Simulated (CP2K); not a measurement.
**CH5OPSi (SMILES O=C[SiH2]P): AM1**

What is the vertical singlet–triplet gap of CH5OPSi at AM1? 

The results are computed with CP2K 2026.2.

2 further runs of the same task are left out: 2 set aside as unsound or not needed.

**1. Starting point**

The species is CH5OPSi (9 atoms), meant as a singlet with charge 0. As SMILES, `O=C[SiH2]P`. Geometry: relaxed at GFN2-xTB. This is one conformer, not always the lowest.

Bond lengths: O1–C2 1.203 Å, C2–Si3 1.923 Å, Si3–P4 2.246 Å, C2–H5 1.113 Å, Si3–H6 1.464 Å, Si3–H7 1.459 Å, P4–H8 1.387 Å, P4–H9 1.388 Å. Some angles: O1–C2–Si3 123.7°, C2–Si3–P4 107.9°, O1–C2–H5 119.2°, Si3–C2–H5 117.0°, C2–Si3–H6 107.7°, C2–Si3–H7 109.5°, P4–Si3–H6 108.8°, P4–Si3–H7 109.2°, Si3–P4–H8 95.4°, Si3–P4–H9 95.5°.

**2. A single-point energy at AM1**

The input, calc.inp:

```
&GLOBAL
    PROJECT_NAME calc
    RUN_TYPE ENERGY
    PRINT_LEVEL MEDIUM
&END GLOBAL

&FORCE_EVAL
    METHOD QS
    &DFT
        &QS
            METHOD AM1
            EPS_DEFAULT 1.0E-10
            &SE
                &COULOMB
                    CUTOFF [angstrom] 50
                    RC_RANGE [angstrom] 0
                &END COULOMB
                &EXCHANGE
                    CUTOFF [angstrom] 50
                    RC_RANGE [angstrom] 0
                &END EXCHANGE
            &END SE
        &END QS
        # no periodic images
        &POISSON
            PERIODIC NONE
            POISSON_SOLVER ANALYTIC
        &END POISSON
        # SCF settings
        &SCF
            SCF_GUESS ATOMIC
            EPS_SCF 1.0E-07
            MAX_SCF 50
            &OT
                MINIMIZER DIIS
                PRECONDITIONER FULL_ALL
            &END OT
            &OUTER_SCF
                EPS_SCF 1.0E-07
                MAX_SCF 8
            &END OUTER_SCF
        &END SCF
        # extra output
        &PRINT
            &MOMENTS
                PERIODIC F
                REFERENCE COM
                MAX_MOMENT 1
            &END MOMENTS
            &MO_CUBES
                NLUMO 5
                NHOMO -1
                WRITE_CUBE F
            &END MO_CUBES
            &HIRSHFELD OFF
            &END HIRSHFELD
        &END PRINT
    &END DFT
    &SUBSYS
        &CELL
            ABC 13.6 13.7 14
            PERIODIC NONE
        &END CELL
        &COORD
            O     -0.081190    -0.337330    -2.299170
            C     -0.274240     0.403820    -1.371020
            Si     0.789490     0.406260     0.230660
            P     -0.233630    -0.904260     1.741420
            H     -1.147730     1.093480    -1.399130
            H      0.822450     1.777860     0.742450
            H      2.110530    -0.139760    -0.062290
            H     -0.489990    -1.943000     0.859210
            H     -1.495690    -0.357060     1.557880
        &END COORD
        &TOPOLOGY
            &CENTER_COORDINATES
            &END CENTER_COORDINATES
        &END TOPOLOGY
    &END SUBSYS
&END FORCE_EVAL
```

The run is started by

```bash
$ OMP_NUM_THREADS=1 cp2k.psmp -i calc.inp > calc.out 2>&1
```

Standard output:

```text
CP2K| version string:                                       CP2K version 2026.2
[...]
 GLOBAL| Method name                                                        CP2K
[...]
 GLOBAL| Run type                                                         ENERGY
[...]
                             - Atoms:                                          9
[...]
                             - Spherical basis functions:                     21
[...]
 Number of electrons:                                                         24
[...]
     1 OT DIIS     0.15E+00    0.0     0.40864936       -22.1747458552 -2.22E+01
[...]
    12 OT DIIS     0.15E+00    0.0     0.00000004       -26.7312213590 -1.02E-12
  *** SCF run converged in    12 steps ***
  Core-core repulsion energy [eV]:                           1290.88364687228454
  Core Hamiltonian energy [eV]:                             -1133.70589995527030
  Two-electron integral energy [eV]:                        -1769.14254454248271
  Electronic energy [eV]:                                   -2018.27717222651154
  Total energy [eV]:                                         -727.39352535422711
  Atomic reference energy [eV]:                               726.60328205030817
  Heat of formation [kcal/mol]:                               -18.22344495269954
[...]
 SE_DIPOLE| Moment [Debye]          1.14282037      -1.54952916       0.91123945
 SE_DIPOLE| Derivative [a.u.]       0.00000000       0.00000000       0.00000000
 *** WARNING in qs_scf_post_se.F:140 :: Printing of MO cube files not ***
 *** implemented for Semi-Empirical method.                           ***
 ENERGY| Total FORCE_EVAL ( QS ) energy [hartree]            -26.731221358996386
[...]
```

Run time: 1.2 s. Hardware: 1 thread of Intel Xeon 6975P-C (Granite Rapids), shared host; peak memory 0.19 GiB.

**3. The triplet**

The input, gas.inp:

```
&GLOBAL
  PROJECT gas
  RUN_TYPE ENERGY
  PRINT_LEVEL MEDIUM
&END GLOBAL

&FORCE_EVAL
  METHOD QS
  &DFT
    CHARGE 0
    MULTIPLICITY 3
    UKS T
    # Quickstep
    &QS
      METHOD AM1
      EPS_DEFAULT 1.0E-10
      &SE
        &COULOMB
          CUTOFF [angstrom] 50
          RC_RANGE [angstrom] 0
        &END COULOMB
        &EXCHANGE
          CUTOFF [angstrom] 50
          RC_RANGE [angstrom] 0
        &END EXCHANGE
      &END SE
    &END QS
    &POISSON
      PERIODIC NONE
      POISSON_SOLVER ANALYTIC
    &END POISSON
    &SCF
      SCF_GUESS ATOMIC
      EPS_SCF 1.0E-07
      MAX_SCF 80
      ADDED_MOS 2
      &DIAGONALIZATION
        ALGORITHM STANDARD
      &END DIAGONALIZATION
      &MIXING
        METHOD DIRECT_P_MIXING
        ALPHA 0.4
      &END MIXING
    &END SCF
    &PRINT
      &MOMENTS
        PERIODIC F
        REFERENCE COM
        MAX_MOMENT 1
      &END MOMENTS
      &MO ON
        ENERGIES T
        OCCUPATION_NUMBERS T
        NDIGITS 6
        &EACH
          QS_SCF 0
        &END EACH
        ADD_LAST NUMERIC
      &END MO
      &HIRSHFELD OFF
      &END HIRSHFELD
    &END PRINT
  &END DFT
  &SUBSYS
    &CELL
      ABC [angstrom] 13.6 13.7 14
      PERIODIC NONE
    &END CELL
    &COORD
      O     -0.081190    -0.337330    -2.299170
      C     -0.274240     0.403820    -1.371020
      Si     0.789490     0.406260     0.230660
      P     -0.233630    -0.904260     1.741420
      H     -1.147730     1.093480    -1.399130
      H      0.822450     1.777860     0.742450
      H      2.110530    -0.139760    -0.062290
      H     -0.489990    -1.943000     0.859210
      H     -1.495690    -0.357060     1.557880
    &END COORD
    &TOPOLOGY
      &CENTER_COORDINATES
      &END CENTER_COORDINATES
    &END TOPOLOGY
  &END SUBSYS
&END FORCE_EVAL
```

The run is started by

```bash
$ OMP_NUM_THREADS=1 cp2k.psmp -i gas.inp > gas.out 2>&1
```

Standard output:

```text
CP2K| version string:                                       CP2K version 2026.2
[...]
 GLOBAL| Method name                                                        CP2K
[...]
 GLOBAL| Run type                                                         ENERGY
[...]
                             - Atoms:                                          9
[...]
                             - Spherical basis functions:                     21
[...]
 Number of electrons:                                                         13
[...]
     1 P_Mix/Diag. 0.40E+00    0.0     0.44508001       -21.6351123018 -2.16E+01
[...]
    34 DIIS/Diag.  0.60E-07    0.0     0.00000007       -26.6700643328 -1.21E-13
  *** SCF run converged in    34 steps ***
  Core-core repulsion energy [eV]:                           1290.88364687228454
  Core Hamiltonian energy [eV]:                             -1131.20762567414704
  Two-electron integral energy [eV]:                        -1770.81075847641250
  Electronic energy [eV]:                                   -2016.61300491235352
  Total energy [eV]:                                         -725.72935804006863
  Atomic reference energy [eV]:                               726.60328205030817
  Heat of formation [kcal/mol]:                                20.15316803630574
[...]
 SE_DIPOLE| Moment [Debye]          1.08588445      -1.60703085       1.27717428
 SE_DIPOLE| Derivative [a.u.]       0.00000000       0.00000000       0.00000000
 ENERGY| Total FORCE_EVAL ( QS ) energy [hartree]            -26.670064332843985
[...]
```

It took 0.9 s on 1 thread of Intel Xeon 6975P-C (Granite Rapids), shared host; peak memory 0.18 GiB.

**4. Results**

Level: AM1.

| quantity | value |
| --- | --- |
| singlet: total energy | -26.73122 Eh |
| singlet: dipole moment | 2.13 D |
| singlet: heat of formation | -18.2 kcal/mol |
| triplet: total energy | -26.67006 Eh |
| triplet: dipole moment | 2.32 D |
| triplet: HOMO energy (highest over α and β) | -8.54 eV |
| triplet: LUMO energy (lowest over α and β) | -1.66 eV |
| triplet: heat of formation | 20.2 kcal/mol |
| vertical energy of the triplet above the singlet | 1.664 eV |

At this shape the triplet lies 1.66 eV (38 kcal/mol) above the singlet.
